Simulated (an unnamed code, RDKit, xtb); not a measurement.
# Isomers of C2H7BrOSi, a sample narrowed down

A sample of isomers of C2H7BrOSi is drawn. Aim: find which of them has the lowest free energy at 298.15 K, then its properties. The sample is small against all isomers, and the most stable one of this formula need not be in it.

The funnel: GFN2-xTB relaxations, single points with a density functional, relaxations at B3LYP-D3(BJ)/def2-SVP, harmonic vibrations (at GFN2-xTB), and a last energy at a higher level. All values are calculated.

## 1. Candidates

Isomers were taken from a list of plausible structures; this is a sample, not all of them. That gives 4 candidates.

```
label             SMILES     spin
 c066        CCO[SiH2]Br  singlet
 c225  C[C@H](Br)[SiH2]O  singlet
 c578        CO[SiH2]CBr  singlet
 c834        [SiH3]OCCBr  singlet
```

Candidates are built by distance geometry, with a force field where one applies, in up to four conformers (letters a to d).

## 2. First filter: tight binding

All 12 starts are relaxed the same way. One of them, c225d (taken from a list of plausible isomers, embedded by distance geometry and MMFF94), in full:

Input file start.xyz:

```xyz
12
c225d
C      0.033889     0.196863    -2.793726
C      0.318815    -0.043625    -1.333158
Br    -0.790032    -1.519777    -0.713163
O      0.383154     1.119209     1.357792
Si     0.075107     1.420857    -0.215707
H     -1.033801     0.495941    -2.940472
H      0.240271    -0.734043    -3.400476
H      0.687621     0.971496    -3.211425
H      1.349405    -0.412588    -1.208233
H      0.980405     2.482344    -0.665278
H     -1.333808     1.936914    -0.361986
H      1.296832     0.850859     1.639051
```

Run with:

```bash
xtb start.xyz --gfn 2 --opt
```

The log of the run, cut to the lines that bear on the results:

```text
* xtb version 6.7.1
[...]
          :  # basis functions                  39          :
[...]
          :  # electrons                        32          :
[...]
          :  Hamiltonian                  GFN2-xTB          :
[...]
          :  net charge                          0          :
          :  unpaired electrons                  0          :
[...]
   *** convergence criteria satisfied after 15 iterations ***
[...]
   *** GEOMETRY OPTIMIZATION CONVERGED AFTER 47 ITERATIONS ***
[...]
   *** convergence criteria satisfied after 3 iterations ***
[...]
         ::                     SUMMARY                     ::
         :::::::::::::::::::::::::::::::::::::::::::::::::::::
         :: total energy             -17.778863590977 Eh    ::
         :: gradient norm              0.000413070817 Eh/a0 ::
         :: HOMO-LUMO gap              4.717219700535 eV    ::
         ::.................................................::
         :: SCC energy               -17.927146282255 Eh    ::
         :: -> isotropic ES            0.042645197509 Eh    ::
         :: -> anisotropic ES          0.002665067676 Eh    ::
         :: -> anisotropic XC         -0.000756336844 Eh    ::
         :: -> dispersion             -0.008185087689 Eh    ::
         :: repulsion energy           0.148282691277 Eh    ::
         :: add. restraining           0.000000000000 Eh    ::
         :: total charge               0.000000000000 e     ::
         :::::::::::::::::::::::::::::::::::::::::::::::::::::
[...]
        16        2.0000           -0.3893005             -10.5934 (HOMO)
        17                         -0.2159458              -5.8762 (LUMO)
[...]
     #   Z          covCN         q      C6AA      α(0)
     1   6          3.828    -0.095    22.297     6.719
     2   6          3.683    -0.054    21.758     6.679
     3  35          1.154    -0.239   191.741    22.327
     4   8          1.576    -0.459    22.081     6.341
     5  14          3.668     0.529    96.673    18.842
     6   1          0.925     0.038     2.481     2.463
     7   1          0.925     0.044     2.392     2.419
     8   1          0.925     0.029     2.598     2.520
     9   1          0.926     0.029     2.595     2.519
    10   1          0.921    -0.073     4.718     3.397
    11   1          0.919    -0.072     4.678     3.383
    12   1          0.809     0.324     0.653     1.269
[...]
     #   Z sym  total        # sym  WBO       # sym  WBO       # sym  WBO
 ---------------------------------------------------------------------------
     1   6      3.996 --     2      1.043     6      0.990     7      0.984
                             8      0.981
     2   6      3.894 --     1      1.043     9      0.984     3      0.951
                             5      0.812
     3  35      1.016 --     2      0.951
     4   8      2.213 --     5      1.238    12      0.872
     5  14      3.847 --     4      1.238    11      0.885    10      0.884
                             2      0.812
     6   1      0.999 --     1      0.990
     7   1      0.998 --     1      0.984
     8   1      0.999 --     1      0.981
     9   1      0.999 --     2      0.984
    10   1      0.995 --     5      0.884
[...]
molecular dipole:
                 x           y           z       tot (Debye)
 q only:        0.116       0.785       0.017
   full:        0.419       0.871      -0.423       2.683
molecular quadrupole (traceless):
[...]
          | TOTAL ENERGY              -17.778863590977 Eh   |
          | GRADIENT NORM               0.000413070817 Eh/α |
          | HOMO-LUMO GAP               4.717219700535 eV   |
           -------------------------------------------------
[...]
```

## 3. What the search left

12 of the 12 relaxations converged. 12 distinct structures remain:

```
label  start       SMILES after     spin  energy (kcal/mol)
c066b  drawn        CCO[SiH2]Br  singlet                0.0
c066a  drawn        CCO[SiH2]Br  singlet                0.1
c834b  drawn        [SiH3]OCCBr  singlet               34.1
c834a  drawn        [SiH3]OCCBr  singlet               35.4
c225d  drawn  C[C@H](Br)[SiH2]O  singlet               36.4
c225a  drawn  C[C@H](Br)[SiH2]O  singlet               36.5
c225b  drawn  C[C@H](Br)[SiH2]O  singlet               37.4
c225c  drawn  C[C@H](Br)[SiH2]O  singlet               38.0
c578a  drawn        CO[SiH2]CBr  singlet               40.6
c578b  drawn        CO[SiH2]CBr  singlet               42.6
c578c  drawn        CO[SiH2]CBr  singlet               43.1
c578d  drawn        CO[SiH2]CBr  singlet               43.2
```

## 4. Second filter: single points

A choice of the minima (the low ones first, few conformers of a pattern, up to a cap) and the lowest that fell apart get a single point at r2SCAN-D4/def2-SVP on the tight-binding geometry, and one at HF/STO-3G for comparison. The lowest singlets are also tried as triplets at the same geometry (label ending in t). The first, c066b:

Input file input.yaml:

```yaml
crystal:
  periodic: [false, false, false]
  atoms:
    - {symbol: C, position_ang: [-0.823371, 0.320342, 0.501732]}
    - {symbol: C, position_ang: [-0.997997, -0.581930, -0.707287]}
    - {symbol: Br, position_ang: [2.838449, -1.793424, -2.334595]}
    - {symbol: O, position_ang: [0.258136, -0.947136, -1.199447]}
    - {symbol: Si, position_ang: [0.653267, -1.885002, -2.440155]}
    - {symbol: H, position_ang: [-0.271349, 1.213858, 0.221146]}
    - {symbol: H, position_ang: [-0.266256, -0.200809, 1.276174]}
    - {symbol: H, position_ang: [-1.795430, 0.607732, 0.892577]}
    - {symbol: H, position_ang: [-1.557615, -0.064235, -1.495898]}
    - {symbol: H, position_ang: [-1.555541, -1.486482, -0.435001]}
    - {symbol: H, position_ang: [0.240020, -1.338487, -3.724357]}
    - {symbol: H, position_ang: [0.244095, -3.269807, -2.262598]}
basis:
  gaussian: {orbitals: def2-SVP}
hamiltonian: {xc: {name: r2SCAN}, dispersion: d4}
scf: {lower_state_search: off}
```

Run with:

```bash
dft run input.yaml --threads 2 --pin off --max-ram 4350MiB --events-out events.jsonl --progress --plain --runs-dir runs
```

The log of the run, cut to the lines that bear on the results:

```text
Warning: RAYON_NUM_THREADS=2 ignored (pool sized by the plan → 2); use --threads N
Functional definition: r2SCAN
  name "r2SCAN"
[...]
1406 factors; their error is unknown
[...]
mean field -82143.62110204 eV, -3018.7223965538 hartree, gradient 4.8e-6 eV, S^2 0.000000; 0 other end points of the search recorded, 0 dependent functions left out
reference -82143.62111284 eV, -3018.7223969505 hartree; 38, 38 occupied and 89, 89 virtual orbitals, 1406 factors
Total energy: -82143.68590849 eV, -3018.7247781470 hartree
Checks for a lower state left out: stability, starts, cluster_reference, orbital_swaps, neighbouring_geometries, increment
```

Run time: 2.5 s. Hardware: 2 threads of Arm Neoverse V1, shared host; peak memory 0.16 GiB.

Relative energies in kcal/mol, each column from its lowest structure that stays in one piece:

```csv
label,SMILES,spin,GFN2-xTB,HF/STO-3G,r2SCAN-D4/def2-SVP
c066a,CCO[SiH2]Br,singlet,0.1,0.0,0.0
c066b,CCO[SiH2]Br,singlet,0.0,1.6,3.0
c834a,[SiH3]OCCBr,singlet,35.4,36.3,39.0
c834b,[SiH3]OCCBr,singlet,34.1,35.3,39.1
c066at,CCO[SiH2]Br,triplet,–,–,157.3
c834at,[SiH3]OCCBr,triplet,–,–,172.3
```

## 5. Refinement at B3LYP-D3(BJ)/def2-SVP

3 candidates are relaxed at B3LYP-D3(BJ)/def2-SVP (chosen among the lowest in one piece, one conformer a pattern, with other spins of them). The first, c066a:

Input file input.yaml:

```yaml
basis:
  gaussian:
    orbitals: def2-SVP
crystal:
  periodic: [false, false, false]
  atoms:
    - {symbol: C, position_ang: [-0.394202, -2.332747, 0.475625]}
    - {symbol: C, position_ang: [-0.156281, -1.130684, -0.421957]}
    - {symbol: Br, position_ang: [-0.735717, 2.462929, -0.236414]}
    - {symbol: O, position_ang: [-1.386908, -0.549901, -0.762889]}
    - {symbol: Si, position_ang: [-1.769961, 0.876937, -1.385528]}
    - {symbol: H, position_ang: [-1.021899, -3.060169, -0.033016]}
    - {symbol: H, position_ang: [0.556397, -2.794766, 0.726747]}
    - {symbol: H, position_ang: [-0.891629, -2.022697, 1.391251]}
    - {symbol: H, position_ang: [0.358655, -1.434442, -1.341197]}
    - {symbol: H, position_ang: [0.467393, -0.389168, 0.093362]}
    - {symbol: H, position_ang: [-1.308069, 1.076390, -2.750904]}
    - {symbol: H, position_ang: [-3.186646, 0.956636, -1.120609]}
magnetization:
  spin_polarized: false
hamiltonian:
  xc: {name: B3LYP}
  dispersion: d3bj
scf:
  lower_state_search: "off"
relax:
  f_tol: 0.006
```

Run with:

```bash
dft run input.yaml --threads 2 --pin off --max-ram 4350MiB --events-out events.jsonl --progress --plain --runs-dir runs
```

The log of the run, cut to the lines that bear on the results:

```text
Warning: RAYON_NUM_THREADS=2 ignored (pool sized by the plan → 2); use --threads N
[...]
Functional definition: B3LYP
  name "B3LYP"
[...]
1350 factors; integrals over basis functions are off by at most 6.2e-4 eV
[...]
mean field -82148.44192985 eV, -3018.8995587082 hartree, gradient 7.8e-6 eV, S^2 0.000000; 0 other end points of the search recorded, 0 dependent functions left out
[...]
reference -82148.44220538 eV, -3018.8995688337 hartree; 38, 38 occupied and 89, 89 virtual orbitals, 1350 factors
relax step   1: F+E_penalty+E_count = -82148.91596448 eV  Δ(F+E_penalty+E_count) = +0.000e0 eV  max|allowed force component| = 1.315e0 eV/Å  Δτ_max = 0.0000 Å  (14 SCF iters, accepted)
[...]
relax step   5: F+E_penalty+E_count = -82149.05238564 eV  Δ(F+E_penalty+E_count) = -6.048e-3 eV  max|allowed force component| = 7.757e-2 eV/Å  Δτ_max = 0.0903 Å  (18 SCF iters, accepted)
[...]
Atom 3 at    -1.471303    -0.506742    -0.535532 Å, force    -0.000625     0.002450    -0.001280 eV/Å
Atom 4 at    -1.777490     0.893815    -1.352902 Å, force     0.001004    -0.001891     0.002181 eV/Å
Atom 5 at    -0.985928    -3.095661    -0.127847 Å, force     0.000153     0.000094     0.000300 eV/Å
Atom 6 at     0.624561    -2.861150     0.613092 Å, force     0.000077    -0.000145     0.000032 eV/Å
Atom 7 at    -0.835511    -2.204673     1.409545 Å, force     0.000396    -0.000405    -0.000148 eV/Å
Atom 8 at     0.300590    -1.276900    -1.302804 Å, force    -0.000326     0.000232     0.000501 eV/Å
Atom 9 at     0.450072    -0.389461     0.233552 Å, force    -0.000127    -0.000149     0.000020 eV/Å
Atom 10 at    -1.285697     0.830691    -2.755447 Å, force    -0.000782    -0.000667     0.000478 eV/Å
Atom 11 at    -3.234160     1.132984    -1.268709 Å, force     0.000513    -0.000436    -0.001043 eV/Å
Dipole moment:     0.101613    -0.300240    -0.116316 e Å
Checks for a lower state left out: stability, starts, cluster_reference, orbital_swaps, neighbouring_geometries, increment
```

Run time: 62 s. Hardware: 2 threads of Arm Neoverse V1, shared host; peak memory 0.29 GiB.

Energy change by step (eV): 0.0000, -0.1122, -0.1275, -0.1304, -0.1364, -0.1288, -0.1379, -0.1384, -0.1380, -0.1388, -0.1395, -0.1397, -0.1400, -0.1401, -0.1402, -0.1402, -0.1402, -0.1402.

After the run. Bond lengths: C1–C2 1.516 Å, C2–O4 1.424 Å, Br3–Si5 2.249 Å, O4–Si5 1.650 Å, C1–H6 1.101 Å, C1–H7 1.101 Å, C1–H8 1.101 Å, C2–H9 1.107 Å, C2–H10 1.105 Å, Si5–H11 1.488 Å, Si5–H12 1.479 Å. Some angles: C1–C2–O4 109.2°, C2–O4–Si5 126.1°, Br3–Si5–O4 110.5°, C1–C2–H9 110.5°, C1–C2–H10 110.6°, O4–C2–H9 109.8°, O4–C2–H10 109.5°, C2–C1–H6 110.6°, C2–C1–H7 110.5°, C2–C1–H8 110.4°.

## 6. The relaxed candidates

```
 label     spin  r2SCAN-D4/def2-SVP (kcal/mol)  B3LYP-D3(BJ)/def2-SVP, relaxed (kcal/mol)     time                                      note
 c066a  singlet                            0.0                                        0.0     62 s                                          
 c834a  singlet                           39.0                                       36.0     89 s                                          
c066at  triplet                          157.3                                       91.2  6.1 min  rearranged to [Br].[CH3][CH2][O][SiH2] ‡
```

‡ marks the bonded skeleton alone, with all bonds drawn single: no Lewis structure was assigned that passes a check against the bond lengths.

c066a: Bond lengths: C1–C2 1.516 Å, C2–O4 1.424 Å, Br3–Si5 2.249 Å, O4–Si5 1.650 Å, C1–H6 1.101 Å, C1–H7 1.101 Å, C1–H8 1.101 Å, C2–H9 1.107 Å, C2–H10 1.105 Å, Si5–H11 1.488 Å, Si5–H12 1.479 Å. Some angles: C1–C2–O4 109.2°, C2–O4–Si5 126.1°, Br3–Si5–O4 110.5°, C1–C2–H9 110.5°, C1–C2–H10 110.6°, O4–C2–H9 109.8°, O4–C2–H10 109.5°, C2–C1–H6 110.6°, C2–C1–H7 110.5°, C2–C1–H8 110.4°.

c834a: Bond lengths: C1–C2 1.516 Å, C2–Br3 1.969 Å, C1–O4 1.400 Å, O4–Si5 1.674 Å, Si5–H6 1.487 Å, Si5–H7 1.489 Å, Si5–H8 1.493 Å, C1–H9 1.106 Å, C1–H10 1.107 Å, C2–H11 1.097 Å, C2–H12 1.098 Å. Some angles: C1–C2–Br3 112.0°, C2–C1–O4 113.0°, C1–O4–Si5 128.5°, C1–C2–H11 111.1°, C1–C2–H12 111.2°, Br3–C2–H11 106.0°, Br3–C2–H12 106.2°, C2–C1–H9 106.9°, C2–C1–H10 109.6°, O4–C1–H9 107.9°.

c066at: Bond lengths: C1–C2 1.509 Å, C2–O4 1.382 Å, O4–Si5 1.695 Å, C1–H6 1.103 Å, C1–H7 1.100 Å, C1–H8 1.100 Å, C2–H9 1.108 Å, C2–H10 1.174 Å, Si5–H11 1.502 Å, Si5–H12 1.496 Å. Some angles: C1–C2–O4 112.0°, C2–O4–Si5 126.4°, C1–C2–H9 113.5°, C1–C2–H10 107.4°, O4–C2–H9 112.1°, O4–C2–H10 109.0°, C2–C1–H6 109.7°, C2–C1–H7 110.6°, C2–C1–H8 110.3°, O4–Si5–H11 108.4°. A long bond or contact: Br3–Si5 3.868 Å.

## 7. Harmonic analysis of the finalists

In this search the thermal terms come from GFN2-xTB at its own nearest minimum. The first, c066a:

Input file start.xyz:

```xyz
12
c066a
C     -0.355784    -2.391259     0.436593
C     -0.190843    -1.093120    -0.328075
Br    -0.707374     2.619794    -0.386994
O     -1.471303    -0.506742    -0.535532
Si    -1.777490     0.893815    -1.352902
H     -0.985928    -3.095661    -0.127847
H      0.624561    -2.861150     0.613092
H     -0.835511    -2.204673     1.409545
H      0.300590    -1.276900    -1.302804
H      0.450072    -0.389461     0.233552
H     -1.285697     0.830691    -2.755447
H     -3.234160     1.132984    -1.268709
```

Run with:

```bash
xtb start.xyz --gfn 2 --ohess tight
```

The log of the run, cut to the lines that bear on the results:

```text
* xtb version 6.7.1
[...]
          :  # basis functions                  39          :
[...]
          :  # electrons                        32          :
[...]
          :  Hamiltonian                  GFN2-xTB          :
[...]
          :  net charge                          0          :
          :  unpaired electrons                  0          :
[...]
   *** convergence criteria satisfied after 15 iterations ***
[...]
   *** GEOMETRY OPTIMIZATION CONVERGED AFTER 22 ITERATIONS ***
[...]
   *** convergence criteria satisfied after 3 iterations ***
[...]
         ::                     SUMMARY                     ::
         :::::::::::::::::::::::::::::::::::::::::::::::::::::
         :: total energy             -17.836610743281 Eh    ::
         :: gradient norm              0.000139137469 Eh/a0 ::
         :: HOMO-LUMO gap              6.130941750055 eV    ::
         ::.................................................::
         :: SCC energy               -17.987341889896 Eh    ::
         :: -> isotropic ES            0.039988735099 Eh    ::
         :: -> anisotropic ES         -0.004385714380 Eh    ::
         :: -> anisotropic XC         -0.017790037317 Eh    ::
         :: -> dispersion             -0.007598605577 Eh    ::
         :: repulsion energy           0.150731146614 Eh    ::
         :: add. restraining           0.000000000000 Eh    ::
         :: total charge               0.000000000000 e     ::
         :::::::::::::::::::::::::::::::::::::::::::::::::::::
[...]
        16        2.0000           -0.4205948             -11.4450 (HOMO)
        17                         -0.1952867              -5.3140 (LUMO)
[...]
molecular dipole:
                 x           y           z       tot (Debye)
 q only:        0.076      -0.611      -0.232
   full:       -0.549      -1.782      -1.050       5.439
molecular quadrupole (traceless):
[...]
          | TOTAL ENERGY              -17.836610743289 Eh   |
          | TOTAL ENTHALPY            -17.740547230546 Eh   |
          | TOTAL FREE ENERGY         -17.782730489515 Eh   |
          | GRADIENT NORM               0.000138899850 Eh/α |
[...]
```

## 8. Zero-point energy and free-energy terms

As xtb prints them, at 298.15 K, with its own treatment of low modes:

```csv
label,SMILES,spin,lowest mode (cm⁻¹),zero-point (kcal/mol),G − E (kcal/mol)
c066a,CCO[SiH2]Br,singlet,29,54.9,33.8
c834a,[SiH3]OCCBr,singlet,69,52.6,31.9
c066at,[Br].[CH3][CH2][O][SiH2] ‡,triplet,29,52.5,30.0
```

‡ marks the bonded skeleton alone, with all bonds drawn single: no Lewis structure was assigned that passes a check against the bond lengths.

## 9. Last filter: a higher level

Single points at CCSD(T)/def2-SVP + MP2/def2-TZVPP - MP2/def2-SVP on the refined geometries decide the order.

c066a, CCSD(T)/def2-SVP:

Input file input.yaml:

```yaml
crystal:
  periodic: [false, false, false]
  atoms:
    - {symbol: C, position_ang: [-0.355784, -2.391259, 0.436593]}
    - {symbol: C, position_ang: [-0.190843, -1.093120, -0.328075]}
    - {symbol: Br, position_ang: [-0.707374, 2.619794, -0.386994]}
    - {symbol: O, position_ang: [-1.471303, -0.506742, -0.535532]}
    - {symbol: Si, position_ang: [-1.777490, 0.893815, -1.352902]}
    - {symbol: H, position_ang: [-0.985928, -3.095661, -0.127847]}
    - {symbol: H, position_ang: [0.624561, -2.861150, 0.613092]}
    - {symbol: H, position_ang: [-0.835511, -2.204673, 1.409545]}
    - {symbol: H, position_ang: [0.300590, -1.276900, -1.302804]}
    - {symbol: H, position_ang: [0.450072, -0.389461, 0.233552]}
    - {symbol: H, position_ang: [-1.285697, 0.830691, -2.755447]}
    - {symbol: H, position_ang: [-3.234160, 1.132984, -1.268709]}
basis:
  gaussian: {orbitals: def2-SVP}
correlation: {method: ccsd_t, frozen_orbitals: {H: 0, Br: 9, C: 1, Si: 5, O: 1}}
```

Run with:

```bash
dft run input.yaml --threads 2 --pin off --max-ram 4350MiB --events-out events.jsonl --progress --plain --runs-dir runs
```

The log of the run, cut to the lines that bear on the results:

```text
Warning: RAYON_NUM_THREADS=2 ignored (pool sized by the plan → 2); use --threads N
Functional definition: HF
  name "HF"
[...]
1256 factors; integrals over basis functions are off by at most 1.2e-3 eV
[...]
mean field -82058.30795564 eV, -3015.5871962508 hartree, gradient 5.9e-6 eV, S^2 0.000000; 0 other end points of the search recorded, 0 dependent functions left out
17 core orbitals not correlated: weight in the atoms' cores, before any rotation towards them, 1.000 or more for the frozen orbitals, at most 0.000 for the correlated occupied ones
reference -82058.30795564 eV, -3015.5871962508 hartree; 21, 21 occupied and 89, 89 virtual orbitals, 1256 factors
second order -21.68801111 eV of doubles, -0.00000000 eV of singles
cycle   1  -22.37888860 eV  change   -6.9e-1 eV  update   9.8e-2
[...]
cycle   8  -23.02887419 eV  change    1.4e-5 eV  update   4.3e-5
perturbative correction -0.57445050 eV, -0.0211106666 hartree
Total energy: -82081.91128033 eV, -3016.4546024342 hartree
```

Wall time 28 s (2 threads of Arm Neoverse V1, shared host); peak memory 0.78 GiB.

(Continued in part 2 of 2.)
